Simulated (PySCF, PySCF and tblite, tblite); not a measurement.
# C₅H₈FN: a scan of pyramidal angle, part 3 of 4

PySCF and tblite. Atoms count from 0. Earlier steps stand in the parts before.

## 13. Shieldings, coordinate held at 49.5: PBE0/pcSseg-1 in acetone

Job settings and geometry (Å):

```
{"job": {"kind": "nmr", "xc": "PBE0", "basis": "pcSseg-1", "solvent": "acetone", "every": 1, "pop": false}, "charge": 0, "multiplicity": 1}
C     -2.140176    -0.452734     0.569328
C     -1.546580    -0.418310    -0.605628
F     -2.288023    -0.345824    -1.740214
C     -0.078396    -0.443047    -0.903551
N      0.700653    -0.358923     0.305314
C      2.050439     0.130524     0.197572
C      0.994208     0.953602     0.822915
H     -1.550862    -0.516255     1.462492
H     -3.211014    -0.425646     0.657276
H      0.141963     0.374650    -1.615315
H      0.166163    -1.387796    -1.405110
H      2.422270     0.428828    -0.777435
H      2.775032    -0.374798     0.819668
H      0.631440     1.819678     0.279425
H      0.956091     1.048440     1.898401
```

Standard output:

```text
coarse grid: 12544 points
cycle   1  E = -349.3401165212  dE =  1.024e+00  |g| = 5.102e-01  |ddm| = 3.418e+00
cycle   2  E = -349.3124711352  dE =  2.765e-02  |g| = 6.510e-01  |ddm| = 7.664e-01
cycle   3  E = -349.3910139675  dE = -7.854e-02  |g| = 7.716e-02  |ddm| = 4.337e-01
cycle   4  E = -349.3923086090  dE = -1.295e-03  |g| = 2.549e-02  |ddm| = 7.620e-02
cycle   5  E = -349.3924589377  dE = -1.503e-04  |g| = 6.377e-03  |ddm| = 2.319e-02
cycle   6  E = -349.3924648822  dE = -5.944e-06  |g| = 3.081e-03  |ddm| = 6.821e-03
final grid: 121616 points
cycle   7  E = -349.4407651197  dE = -4.376e-05  |g| = 7.642e-03  |ddm| = 3.061e-02
cycle   8  E = -349.4407580771  dE =  7.043e-06  |g| = 9.540e-03  |ddm| = 1.482e-02
cycle   9  E = -349.4407797079  dE = -2.163e-05  |g| = 1.269e-03  |ddm| = 8.139e-03
cycle  10  E = -349.4407800325  dE = -3.246e-07  |g| = 2.099e-04  |ddm| = 9.010e-04
cycle  11  E = -349.4407800415  dE = -8.969e-09  |g| = 6.709e-05  |ddm| = 1.877e-04
cycle  12  E = -349.4407800424  dE = -9.226e-10  |g| = 2.024e-05  |ddm| = 6.375e-05
converged SCF energy = -349.4407800424

GIAO shielding tensors (ppm)
atom      isotropic    diamagn.    paramagn.     s11        s22        s33       span
  0 C       92.523     258.620    -166.096     -7.581    114.757    170.394    177.975
  1 C        8.918     254.861    -245.943    -98.349     60.568     64.533    162.882
  2 F      278.396     474.963    -196.567    177.650    298.969    358.567    180.917
  3 C      125.602     249.077    -123.476     95.007    118.799    163.000     67.993
  4 N      245.392     322.308     -76.916    158.781    272.437    304.957    146.176
  5 C      160.111     254.668     -94.557    111.363    171.465    197.506     86.142
  6 C      159.656     252.872     -93.216    106.790    172.256    199.924     93.134
  7 H       26.576      33.592      -7.016     23.645     24.849     31.235      7.590
  8 H       26.556      28.627      -2.071     23.796     25.030     30.843      7.047
  9 H       29.639      31.317      -1.678     25.122     28.996     34.800      9.677
 10 H       27.540      29.332      -1.791     22.746     26.586     33.289     10.543
 11 H       30.236      30.960      -0.725     24.679     28.243     37.785     13.106
 12 H       29.933      30.277      -0.344     23.498     26.245     40.057     16.559
 13 H       30.587      31.769      -1.181     26.100     28.032     37.630     11.531
 14 H       29.993      31.080      -1.087     24.264     25.922     39.792     15.527
```

Run time: 11 s. Hardware: 1 thread of AMD EPYC 9R45, shared host; peak memory 0.85 GiB.

Key values: HOMO -7.03 eV, LUMO 0.55 eV; dipole 2.45 D.

## 14. Couplings, coordinate held at -54.3: B3LYP/pcJ-1+6-31G*

Job settings and geometry (Å):

```
{"job": {"kind": "j", "xc": "B3LYP", "basis": {"default": "6-31G*", "H": "pcJ-1", "F": "pcJ-1", "N": "pcJ-1"}, "nuclei": ["H", "F", "N"], "every": 2, "pop": false}, "charge": 0, "multiplicity": 1}
C     -1.525380    -0.667056     0.892864
C     -1.267521    -0.493012    -0.390642
F     -2.279932    -0.827357    -1.244968
C     -0.128971    -0.020612    -1.258948
N      1.161110     0.512351    -0.810370
C      1.558330    -0.152090     0.437023
C      0.992845     1.183825     0.484144
H     -0.842611    -0.456841     1.691291
H     -2.493083    -1.048400     1.174333
H     -0.567250     0.751231    -1.910298
H      0.102741    -0.868427    -1.922350
H      2.629558    -0.255149     0.564568
H      0.999509    -1.018502     0.753851
H      1.668583     2.015717     0.644458
H     -0.009098     1.365011     0.840375
```

Standard output:

```text
coarse grid: 12544 points
cycle   1  E = -349.8143313957  dE =  9.555e-01  |g| = 5.796e-01  |ddm| = 3.306e+00
cycle   2  E = -349.7571219519  dE =  5.721e-02  |g| = 8.138e-01  |ddm| = 9.504e-01
cycle   3  E = -349.8781717154  dE = -1.210e-01  |g| = 1.112e-01  |ddm| = 5.729e-01
cycle   4  E = -349.8809609174  dE = -2.789e-03  |g| = 4.455e-02  |ddm| = 1.393e-01
cycle   5  E = -349.8814136221  dE = -4.527e-04  |g| = 1.279e-02  |ddm| = 4.427e-02
cycle   6  E = -349.8814392046  dE = -2.558e-05  |g| = 5.040e-03  |ddm| = 1.171e-02
cycle   7  E = -349.8814448520  dE = -5.647e-06  |g| = 5.776e-04  |ddm| = 4.261e-03
final grid: 121616 points
cycle   8  E = -349.8583935563  dE = -8.772e-05  |g| = 7.854e-03  |ddm| = 2.780e-02
cycle   9  E = -349.8583849318  dE =  8.625e-06  |g| = 1.054e-02  |ddm| = 1.356e-02
cycle  10  E = -349.8584074224  dE = -2.249e-05  |g| = 1.422e-03  |ddm| = 7.610e-03
cycle  11  E = -349.8584077282  dE = -3.058e-07  |g| = 2.978e-04  |ddm| = 1.033e-03
cycle  12  E = -349.8584077429  dE = -1.473e-08  |g| = 7.237e-05  |ddm| = 2.579e-04
cycle  13  E = -349.8584077440  dE = -1.095e-09  |g| = 2.464e-05  |ddm| = 7.971e-05
cycle  14  E = -349.8584077441  dE = -1.409e-10  |g| = 8.550e-06  |ddm| = 2.737e-05
converged SCF energy = -349.8584077441

Indirect spin-spin couplings (Hz)
  i      j    bonds     total        FC       PSO       DSO        SD
  2 F    4 N    3      6.560     6.499     1.122     0.113    -1.174
  2 F    7 H    3     51.240    53.984    -1.694    -2.259     1.209
  2 F    8 H    3     28.722    33.528    -3.837     0.029    -0.997
  2 F    9 H    3      5.405     5.330     0.398     0.379    -0.702
  2 F   10 H    3      1.244     0.959     0.666     0.219    -0.601
  2 F   11 H    5      1.007     1.330     0.875    -1.224     0.026
  2 F   13 H    5      0.918     1.231     0.868    -1.202     0.021
  2 F   14 H    5      0.199     0.716    -0.035    -0.497     0.015
  4 N    7 H    4     -0.215    -0.244    -0.070     0.035     0.064
  4 N    8 H    4     -0.617    -0.666    -0.113     0.148     0.014
  4 N    9 H    2     -4.010    -3.988    -0.025    -0.024     0.026
  4 N   10 H    2     -3.675    -3.647    -0.033    -0.021     0.026
  4 N   11 H    2     -6.854    -6.707    -0.320     0.092     0.082
  4 N   12 H    2      0.102     0.244    -0.300     0.122     0.035
  4 N   13 H    2     -6.947    -6.803    -0.317     0.092     0.082
  4 N   14 H    2      0.108     0.254    -0.304     0.122     0.034
  7 H    8 H    2     -6.689    -6.102     2.604    -3.191         -
  7 H    9 H    4     -2.689    -2.175     0.904    -1.417         -
  7 H   10 H    4     -2.978    -2.499     0.823    -1.302         -
  7 H   12 H    6      0.284    -0.627    -2.206     3.118         -
  7 H   14 H    6      0.325    -0.538    -2.088     2.951         -
  8 H    9 H    4     -2.124    -1.584     1.093    -1.632         -
  8 H   10 H    4     -2.674    -2.139     1.067    -1.603         -
  8 H   11 H    6     -0.214     0.197     0.885    -1.296         -
  8 H   12 H    6     -0.233     0.007     0.314    -0.554         -
  8 H   13 H    6     -0.230     0.177     0.877    -1.285         -
  8 H   14 H    6     -0.221     0.006     0.274    -0.501         -
  9 H   10 H    2    -22.205   -21.951     1.183    -1.437         -
  9 H   12 H    4     -0.957    -0.431     1.267    -1.793         -
  9 H   13 H    4     -0.311    -0.025     0.803    -1.089         -
  9 H   14 H    4     -0.327    -0.364    -0.223     0.260         -
 10 H   11 H    4     -0.231     0.052     0.786    -1.069         -
 10 H   12 H    4     -0.289    -0.366    -0.318     0.395         -
 10 H   14 H    4     -0.996    -0.473     1.258    -1.781         -
 11 H   12 H    2     -2.922    -2.258     1.987    -2.651         -
 11 H   13 H    3      7.354     7.449     0.238    -0.332         -
 11 H   14 H    3      4.192     5.106     1.942    -2.855         -
 12 H   13 H    3      4.235     5.151     1.946    -2.861         -
 12 H   14 H    3      7.585     7.756     0.216    -0.387         -
 13 H   14 H    2     -2.987    -2.322     1.981    -2.646         -
```

It took 20 s on 1 thread of AMD EPYC 9R45, shared host; peak memory 1 GiB.

Key values: HOMO -7.00 eV, LUMO 0.25 eV; dipole 1.89 D.

## 15. Couplings, coordinate held at -0.2: B3LYP/pcJ-1+6-31G*

Job settings and geometry (Å):

```
{"job": {"kind": "j", "xc": "B3LYP", "basis": {"default": "6-31G*", "H": "pcJ-1", "F": "pcJ-1", "N": "pcJ-1"}, "nuclei": ["H", "F", "N"], "every": 2, "pop": false}, "charge": 0, "multiplicity": 1}
C     -1.862728    -0.804471     0.666788
C     -1.563659    -0.602420    -0.599772
F     -2.480646    -0.869172    -1.563930
C     -0.269302    -0.084272    -1.188950
N      0.696579     0.289986    -0.239951
C      1.800073    -0.081111     0.538382
C      1.211457     1.299395     0.583367
H     -1.141438    -0.594816     1.432039
H     -2.824168    -1.179689     0.966353
H     -0.515307     0.775966    -1.829479
H      0.141917    -0.867944    -1.841889
H      2.759397    -0.225757     0.043178
H      1.648508    -0.742801     1.390819
H      1.759479     2.118267     0.118996
H      0.646922     1.600030     1.465562
```

Standard output:

```text
coarse grid: 12544 points
cycle   1  E = -349.8084305597  dE =  1.050e+00  |g| = 5.735e-01  |ddm| = 3.380e+00
cycle   2  E = -349.7479649898  dE =  6.047e-02  |g| = 8.085e-01  |ddm| = 1.026e+00
cycle   3  E = -349.8730784438  dE = -1.251e-01  |g| = 1.019e-01  |ddm| = 6.340e-01
cycle   4  E = -349.8754538144  dE = -2.375e-03  |g| = 4.229e-02  |ddm| = 1.365e-01
cycle   5  E = -349.8758357781  dE = -3.820e-04  |g| = 1.446e-02  |ddm| = 4.209e-02
cycle   6  E = -349.8758762929  dE = -4.051e-05  |g| = 3.406e-03  |ddm| = 1.272e-02
cycle   7  E = -349.8758788953  dE = -2.602e-06  |g| = 3.811e-04  |ddm| = 3.045e-03
final grid: 121616 points
cycle   8  E = -349.8518838931  dE = -7.325e-05  |g| = 7.622e-03  |ddm| = 2.261e-02
cycle   9  E = -349.8518739638  dE =  9.929e-06  |g| = 1.062e-02  |ddm| = 1.543e-02
cycle  10  E = -349.8518970162  dE = -2.305e-05  |g| = 1.493e-03  |ddm| = 9.129e-03
cycle  11  E = -349.8518973938  dE = -3.776e-07  |g| = 2.377e-04  |ddm| = 1.155e-03
cycle  12  E = -349.8518974025  dE = -8.689e-09  |g| = 1.157e-04  |ddm| = 2.401e-04
cycle  13  E = -349.8518974056  dE = -3.083e-09  |g| = 2.738e-05  |ddm| = 1.024e-04
cycle  14  E = -349.8518974057  dE = -1.760e-10  |g| = 9.285e-06  |ddm| = 3.340e-05
converged SCF energy = -349.8518974057

Indirect spin-spin couplings (Hz)
  i      j    bonds     total        FC       PSO       DSO        SD
  2 F    4 N    3     -4.838    -5.017     0.639     0.097    -0.556
  2 F    7 H    3     43.792    48.781    -3.451    -2.293     0.755
  2 F    8 H    3     16.536    21.645    -3.972    -0.303    -0.835
  2 F    9 H    3     -3.418    -3.802     0.843     0.055    -0.514
  2 F   10 H    3     -5.170    -5.678     1.024    -0.114    -0.402
  2 F   11 H    5      0.715     0.912     0.700    -0.927     0.030
  2 F   12 H    5      1.025     1.510     0.337    -0.802    -0.021
  2 F   13 H    5      0.641     0.822     0.701    -0.893     0.011
  2 F   14 H    5      1.209     1.647     0.357    -0.757    -0.037
  4 N    7 H    4     -0.297    -0.264     0.155    -0.174    -0.013
  4 N    8 H    4     -0.304    -0.358    -0.051     0.109    -0.005
  4 N    9 H    2      1.195     1.256    -0.038    -0.016    -0.008
  4 N   10 H    2      1.400     1.466    -0.039    -0.017    -0.010
  4 N   11 H    2     -1.005    -0.949    -0.205     0.116     0.033
  4 N   12 H    2     -0.615    -0.540    -0.224     0.114     0.035
  4 N   13 H    2     -0.985    -0.929    -0.205     0.116     0.033
  4 N   14 H    2     -0.570    -0.495    -0.224     0.113     0.035
  7 H    8 H    2     -4.864    -4.187     2.700    -3.377         -
  7 H    9 H    4     -2.451    -1.995     0.877    -1.334         -
  7 H   10 H    4     -2.741    -2.331     0.763    -1.173         -
  7 H   11 H    6     -0.162     0.036     0.652    -0.850         -
  7 H   12 H    6      0.579     0.027    -1.386     1.938         -
  7 H   13 H    6     -0.173     0.033     0.680    -0.886         -
  7 H   14 H    6      0.559     0.035    -1.307     1.831         -
  8 H    9 H    4     -2.272    -1.689     1.137    -1.720         -
  8 H   10 H    4     -2.812    -2.232     1.111    -1.691         -
  8 H   11 H    6     -0.331     0.012     0.835    -1.178         -
  8 H   12 H    6     -0.171     0.007     0.322    -0.501         -
  8 H   13 H    6     -0.327     0.013     0.826    -1.166         -
  8 H   14 H    6     -0.161     0.010     0.298    -0.469         -
  9 H   10 H    2    -20.243   -19.882     1.361    -1.721         -
  9 H   11 H    4     -0.383    -0.104     0.969    -1.248         -
  9 H   12 H    4      1.143     1.570     1.481    -1.908         -
  9 H   13 H    4      1.733     1.736     0.013    -0.015         -
 10 H   11 H    4      1.540     1.549     0.037    -0.046         -
 10 H   12 H    4     -0.220    -0.008     0.593    -0.806         -
 10 H   13 H    4     -0.497    -0.207     1.016    -1.307         -
 10 H   14 H    4      0.874     1.300     1.479    -1.906         -
 11 H   12 H    2      5.954     6.685     2.079    -2.809         -
 11 H   13 H    3      2.736     2.901     0.281    -0.446         -
 11 H   14 H    3     -0.289     0.561     1.954    -2.804         -
 12 H   13 H    3     -0.296     0.553     1.952    -2.802         -
 12 H   14 H    3      2.621     2.756     0.227    -0.362         -
 13 H   14 H    2      5.903     6.635     2.078    -2.810         -
```

It took 20 s on 1 thread of AMD EPYC 9R45, shared host; peak memory 1 GiB.

In short: HOMO -5.80 eV, LUMO 0.71 eV; dipole 1.81 D.

## 16. Couplings, coordinate held at 55.2: B3LYP/pcJ-1+6-31G*

Job settings and geometry (Å):

```
{"job": {"kind": "j", "xc": "B3LYP", "basis": {"default": "6-31G*", "H": "pcJ-1", "F": "pcJ-1", "N": "pcJ-1"}, "nuclei": ["H", "F", "N"], "every": 2, "pop": false}, "charge": 0, "multiplicity": 1}
C     -2.158808    -0.444185     0.553500
C     -1.520169    -0.397761    -0.597289
F     -2.217082    -0.293874    -1.758720
C     -0.041561    -0.434375    -0.841813
N      0.706900    -0.464672     0.417244
C      2.021201     0.133047     0.160398
C      0.986552     0.923817     0.802501
H     -1.606794    -0.533112     1.468699
H     -3.232075    -0.406450     0.599095
H      0.220422     0.419494    -1.483130
H      0.189576    -1.351072    -1.401158
H      2.303836     0.337575    -0.864574
H      2.824846    -0.264499     0.766293
H      0.492048     1.717909     0.257965
H      1.050784     1.096938     1.868598
```

Standard output:

```text
coarse grid: 12544 points
cycle   1  E = -349.8283113647  dE =  9.546e-01  |g| = 5.700e-01  |ddm| = 3.304e+00
cycle   2  E = -349.7781081254  dE =  5.020e-02  |g| = 7.715e-01  |ddm| = 9.645e-01
cycle   3  E = -349.8917161962  dE = -1.136e-01  |g| = 1.154e-01  |ddm| = 5.812e-01
cycle   4  E = -349.8947623097  dE = -3.046e-03  |g| = 4.395e-02  |ddm| = 1.384e-01
cycle   5  E = -349.8951831377  dE = -4.208e-04  |g| = 1.301e-02  |ddm| = 4.081e-02
cycle   6  E = -349.8952110059  dE = -2.787e-05  |g| = 4.478e-03  |ddm| = 1.214e-02
cycle   7  E = -349.8952153470  dE = -4.341e-06  |g| = 6.392e-04  |ddm| = 3.696e-03
final grid: 121616 points
cycle   8  E = -349.8726766533  dE = -7.884e-05  |g| = 7.764e-03  |ddm| = 2.322e-02
cycle   9  E = -349.8726676949  dE =  8.958e-06  |g| = 1.064e-02  |ddm| = 1.341e-02
cycle  10  E = -349.8726898757  dE = -2.218e-05  |g| = 1.312e-03  |ddm| = 7.491e-03
cycle  11  E = -349.8726901406  dE = -2.649e-07  |g| = 2.740e-04  |ddm| = 9.963e-04
cycle  12  E = -349.8726901520  dE = -1.145e-08  |g| = 1.058e-04  |ddm| = 2.376e-04
cycle  13  E = -349.8726901544  dE = -2.398e-09  |g| = 3.256e-05  |ddm| = 1.029e-04
cycle  14  E = -349.8726901547  dE = -2.365e-10  |g| = 8.509e-06  |ddm| = 3.221e-05
converged SCF energy = -349.8726901547

Indirect spin-spin couplings (Hz)
  i      j    bonds     total        FC       PSO       DSO        SD
  2 F    4 N    3      0.890     0.219     0.904     0.109    -0.342
  2 F    7 H    3     46.431    51.056    -3.226    -2.301     0.902
  2 F    8 H    3     17.400    22.662    -4.103    -0.282    -0.878
  2 F    9 H    3      0.748     0.363     0.653     0.220    -0.488
  2 F   10 H    3     -3.694    -4.236     1.014    -0.165    -0.307
  2 F   11 H    5      0.453     0.520     0.531    -0.534    -0.064
  2 F   12 H    5      1.607     1.720     0.877    -1.115     0.125
  2 F   13 H    5      1.122     0.910     0.519    -0.164    -0.144
  2 F   14 H    5     -0.192     0.153     0.730    -1.051    -0.024
  4 N    7 H    4     -0.821    -0.805     0.148    -0.213     0.049
  4 N    8 H    4     -1.020    -1.068    -0.070     0.108     0.011
  4 N    9 H    2     -0.671    -0.470    -0.275     0.065     0.010
  4 N   10 H    2     -3.461    -3.429    -0.029    -0.007     0.004
  4 N   11 H    2      0.194     0.395    -0.364     0.140     0.024
  4 N   12 H    2     -6.571    -6.430    -0.310     0.093     0.076
  4 N   13 H    2      0.132     0.325    -0.340     0.130     0.017
  4 N   14 H    2     -6.265    -6.127    -0.308     0.088     0.083
  7 H    8 H    2     -4.526    -3.791     2.709    -3.444         -
  7 H    9 H    4     -2.347    -1.871     0.911    -1.388         -
  7 H   10 H    4     -2.953    -2.565     0.725    -1.113         -
  7 H   11 H    6     -0.180     0.060     0.861    -1.101         -
  7 H   14 H    6      0.293     0.025    -0.737     1.005         -
  8 H    9 H    4     -2.214    -1.629     1.112    -1.696         -
  8 H   10 H    4     -2.985    -2.401     1.104    -1.688         -
  8 H   11 H    6     -0.213     0.129     0.842    -1.184         -
  8 H   12 H    6     -0.364    -0.052     0.823    -1.135         -
  8 H   13 H    6     -0.247    -0.012     0.383    -0.618         -
  8 H   14 H    6     -0.250    -0.002     0.497    -0.745         -
  9 H   10 H    2    -17.205   -16.930     1.258    -1.533         -
  9 H   12 H    4     -0.975    -0.477     1.281    -1.780         -
  9 H   14 H    4     -1.030    -0.518     1.269    -1.781         -
 10 H   11 H    4     -0.233    -0.344    -0.304     0.415         -
 10 H   13 H    4     -0.725    -0.259     1.225    -1.692         -
 10 H   14 H    4      1.265     1.739     1.648    -2.122         -
 11 H   12 H    2     -2.292    -1.538     2.112    -2.866         -
 11 H   13 H    3      7.961     8.106     0.255    -0.400         -
 11 H   14 H    3      3.844     4.797     1.978    -2.931         -
 12 H   13 H    3      3.931     4.874     1.976    -2.919         -
 12 H   14 H    3      7.039     7.169     0.295    -0.425         -
 13 H   14 H    2     -2.507    -1.791     2.024    -2.740         -
```

Wall time 20 s (1 thread of AMD EPYC 9R45, shared host); peak memory 1 GiB.

Key values: HOMO -6.90 eV, LUMO 0.67 eV; dipole 2.12 D.

(Continued in part 4 of 4.)
